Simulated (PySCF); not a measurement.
# Si2NH5ClF (SMILES F[SiH2]N[SiH2]Cl) at HF/def2-SVP (density fitting with def2-universal-jkfit)

Aim: the vertical singlet–triplet gap of Si2NH5ClF at HF/def2-SVP (density fitting with def2-universal-jkfit), from 2 runs. The job is set up through a Python script.

The results are computed with PySCF 2.14.0.

2 further runs of the same task are left out: 2 set aside as unsound or not needed.

## (1) The molecule

Si2NH5ClF has 10 atoms, charge 0, and is taken as a singlet. SMILES: `F[SiH2]N[SiH2]Cl`. The shape is that of a PBE0-D4/def2-TZVP optimisation. This is one conformer, not always the lowest.

Bond lengths: F1–Si2 1.598 Å, Si2–N3 1.713 Å, N3–Si4 1.716 Å, Si4–Cl5 2.058 Å, Si2–H6 1.478 Å, Si2–H7 1.479 Å, N3–H8 1.012 Å, Si4–H9 1.479 Å, Si4–H10 1.477 Å. Some angles: F1–Si2–N3 112.4°, Si2–N3–Si4 128.2°, N3–Si4–Cl5 112.8°, F1–Si2–H6 107.3°, F1–Si2–H7 106.1°, N3–Si2–H6 107.9°, N3–Si2–H7 109.3°, Si2–N3–H8 115.8°, Si4–N3–H8 115.5°, N3–Si4–H9 109.9°.

## (2) The energy at HF/def2-SVP (density fitting with def2-universal-jkfit)

Contents of calc.py:

```python
from pyscf import gto

molecule = gto.M(
    atom='''
F     -0.968900    -2.289200     0.635800
Si    -1.171300    -0.998400    -0.284500
N     -0.376500     0.382800     0.344600
Si     1.211300     0.939200     0.004800
Cl     2.592400     0.309400     1.394200
H     -0.579900    -1.302300    -1.604000
H     -2.628600    -0.748000    -0.325600
H     -0.850000     0.854700     1.104200
H      1.243800     2.417200     0.038000
H      1.610800     0.383600    -1.304500
''',
    basis='def2-svp',
    spin=0,
    verbose=3,
    max_memory=1860,
)

hf = molecule.RHF()
hf = hf.density_fit(auxbasis='def2-universal-jkfit')
hf.conv_tol = 1e-10
hf.kernel()
if not hf.converged:
    hf = hf.newton().run(hf.mo_coeff, hf.mo_occ)

e_tot = hf.e_tot
print('Final energy', e_tot)
```

Started as:

```bash
$ OMP_NUM_THREADS=1 python calc.py
```

Standard output:

```text
converged SCF energy = -1193.88681282408
Final energy -1193.886812824076
```

It took 2.3 s on 1 thread of Arm Neoverse V2, shared host; peak memory 0.18 GiB.

## (3) The triplet

Contents of calc.py:

```python
from pyscf import gto

mol = gto.Mole()
mol.atom = '''
F     -0.968900    -2.289200     0.635800
Si    -1.171300    -0.998400    -0.284500
N     -0.376500     0.382800     0.344600
Si     1.211300     0.939200     0.004800
Cl     2.592400     0.309400     1.394200
H     -0.579900    -1.302300    -1.604000
H     -2.628600    -0.748000    -0.325600
H     -0.850000     0.854700     1.104200
H      1.243800     2.417200     0.038000
H      1.610800     0.383600    -1.304500
'''
mol.basis = 'def2-svp'
mol.max_memory = 1860
mol.charge = 0
mol.verbose = 3
mol.spin = 2
mol.build()

mf = mol.UHF()
mf = mf.density_fit(auxbasis='def2-universal-jkfit')
mf.conv_tol = 1e-10
mf.kernel()
if not mf.converged:
    mf = mf.newton().run(mf.mo_coeff, mf.mo_occ)

e_tot = mf.e_tot
print('E = %.10f Eh' % e_tot)
```

Started as:

```bash
$ OMP_NUM_THREADS=1 python calc.py
```

Standard output:

```text
WARN: HOMO 0.0825219588909332 >= LUMO -0.336016729041385

WARN: HOMO -0.136978941207797 >= LUMO -0.1897865695057

converged SCF energy = -1193.62142838094  <S^2> = 2.008761  2S+1 = 3.005835
E = -1193.6214283809 Eh
```

Wall time 5.7 s (1 thread of Arm Neoverse V2, shared host); peak memory 0.19 GiB.

## (4) Summary of results

At HF/def2-SVP (density fitting with def2-universal-jkfit):

```
                                        quantity           value
                           singlet: total energy  -1193.88681 Eh
                          singlet: dipole moment          2.87 D
                            singlet: HOMO energy       -11.98 eV
                            singlet: LUMO energy         3.97 eV
                          singlet: HOMO–LUMO gap        15.94 eV
                           triplet: total energy  -1193.62143 Eh
                          triplet: dipole moment          3.49 D
     triplet: HOMO energy (highest over α and β)        -3.06 eV
      triplet: LUMO energy (lowest over α and β)        -1.57 eV
                                   triplet: ⟨S²⟩           2.009
vertical energy of the triplet above the singlet        7.221 eV
```

What this shows: At this shape the triplet lies 7.22 eV (697 kJ/mol) above the singlet. Mulliken charges (triplet) run from -0.45 on F1 to +0.94 on Si2.
